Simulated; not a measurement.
# BeCdCu3: what a guessed cell relaxes into, part 2 of 2

The task: take a trial cell of BeCdCu3 to zero force and stress.

DFT PBE, scalar-relativistic, plane waves, PAW. The steps go on from the part before.

### 4 Full relaxation

The end of the coarse run is made exact in the group found at a tolerance of 0.06 Å and reduced to its primitive cell.

The input, input.yaml:

```yaml
crystal:
  lattice:
    - [5.1068801164, 0.0, 0.0]
    - [-2.5534400582, 4.4226879149, 0.0]
    - [0.0, 0.0, 4.6361914278]
  atoms:
    - { symbol: Be, position: [0.0, 0.0, 0.0] }
    - { symbol: Cd, position: [0.0, 0.0, 0.5] }
    - { symbol: Cu, position: [0.5, 0.0, 0.5] }
    - { symbol: Cu, position: [0.0, 0.5, 0.5] }
    - { symbol: Cu, position: [0.5, 0.5, 0.5] }
basis:
  ecutwfc: 420
kpoints:
  mp_grid: { grid: [12, 12, 8] }
hamiltonian:
  xc: pbe
scf:
  occupations: { method: gaussian, width: 0.1 }
output:
  forces: true
  stress: true
  eigenvalues: true
relax:
  adjacent_minimum: "off"
  f_tol: 0.01
  max_steps: 80
  cell: { stress_tol: 0.05 }
```

Command:

```bash
$ dft run input.yaml --threads 1 --pin off --max-ram 2560MiB --backend cpu --events-out ev --progress --plain --runs-dir out
```

Log, shortened:

```text
Warning: RAYON_NUM_THREADS=1 ignored (pool sized by the plan → 1); use --threads N
[...]
Pseudopotentials: kind: paw
Pseudopotential: Be, paw, valence charge 2, recommended cutoff 420 eV (normal), Be.paw
Pseudopotential: Cd, paw, valence charge 20, recommended cutoff 420 eV (normal), Cd.paw
Pseudopotential: Cu, paw, valence charge 19, recommended cutoff 420 eV (normal), Cu.paw
Functional definition: PBE
[...]
Crystal: 5 atoms, lattice volume = 104.714 Å³
Basis set: ecut = 420 eV, 2085 PW (Γ), exchange–correlation on 72×72×64 points (8 copies of the dense FFT grid, shifted against one another)
Bands: 48, of which v1, the nominal top of the filled ones, is band 40 counted from 1 (39 counted from 0)
Symmetry: 24 space group operations
Space group: P6/mmm (ITA 191), of the structure as read, at distance tolerance 4.7e-5 Å
k-points: 95 of 1152
[...]
        0.000000       0.000000      -0.001579
  P = ⅓ Tr σ = 0.0011 GPa (0.011 kbar)
--- Band table (eV; the first three rows and the last of 95) ---
[...]
--- Relaxed structure (3 steps of the walk, 3 accepted, 1 SCFs on fresh bases) ---
  F+E_penalty+E_count = -28218.47502493 eV   max|allowed force component| = 1.205e-28 eV/Å   (the final SCF, on the basis selected at the relaxed cell)
  cell:  # Å, volume = 105.0766 Å³
    - [5.108950715389391, 5.008099528238038e-33, -2.890179952744345e-19]
    - [-2.5544753576946957, 4.424481106209894, 1.4450899763721605e-19]
    - [-2.623799113407472e-19, -1.2629208904420293e-33, 4.64849151973057]
  atoms:
    - { symbol: Be, position: [-2.1803907606024008e-36, 2.4948569404061025e-36, -1.690316098358478e-40] }
    - { symbol: Cd, position: [3.009265538105056e-36, 2.2680517640057355e-37, 0.5000000000000001] }
    - { symbol: Cu, position: [0.5000000000000001, 4.5361035280108295e-37, 0.5000000000000001] }
    - { symbol: Cu, position: [-5.548547277730931e-17, 0.5, 0.5000000000000001] }
    - { symbol: Cu, position: [0.5, 0.5, 0.5000000000000001] }
```

It took 1.7 min on 1 thread of Arm Neoverse V1, shared host; peak memory 0.62 GiB.

Step by step:

| step | E - E(step 1) (eV/cell) | largest force component (eV/Å) | pressure (GPa) | volume (Å³) |
| --- | --- | --- | --- | --- |
| 1 | 0.0000 | 0.0000 | 0.13 | 104.71 |
| 2 | -0.0001 | 0.0000 | 0.04 | 104.97 |
| 3 | -0.0001 | 0.0000 | 0.00 | 105.08 |
| 4 | -0.0002 | 0.0000 | 0.00 | 105.08 |

Step 1 is the start. Step 4 repeats the geometry before it on a plane-wave basis chosen anew for that cell, so its energy need not be comparable with the rows above.

|  | before | after | change |
| --- | --- | --- | --- |
| a (Å) | 5.107 | 5.109 | 0.0 % |
| b (Å) | 5.107 | 5.109 | 0.0 % |
| c (Å) | 4.636 | 4.648 | +0.3 % |
| volume (Å³/atom) | 20.94 | 21.02 | +0.3 % |
| shortest distance (Å) | 2.318 | 2.324 | +0.3 % |
| space group (0.01 Å) | P6/mmm | P6/mmm | same |

Forces and stress were held to the start's 24 operations: a distortion of lower symmetry was not tested.

### 5 Outcome

The summary covers parts 1 to 2. Changes of volume or cell count from the first structure of part 1.

```
                              quantity                                                                       value
symmetry at the end (tolerance 0.05 Å)                                                space group P6/mmm (No. 191)
                     conventional cell  a = 5.109 Å, b = 5.109 Å, c = 4.648 Å, α = 90.00°, β = 90.00°, γ = 120.00°
                                volume                                                               21.02 Å³/atom
              energy over the elements                                                               +0.85 eV/atom
                       gap on the mesh                                                                none (metal)
```

In words: The space group P6/mmm (No. 191) is kept, and the volume per atom grows by 47.6 % from the first guess. The formation energy is positive, so the separate elements lie lower. No finished test with a distortion of lower symmetry is shown, so the end may be a saddle point.
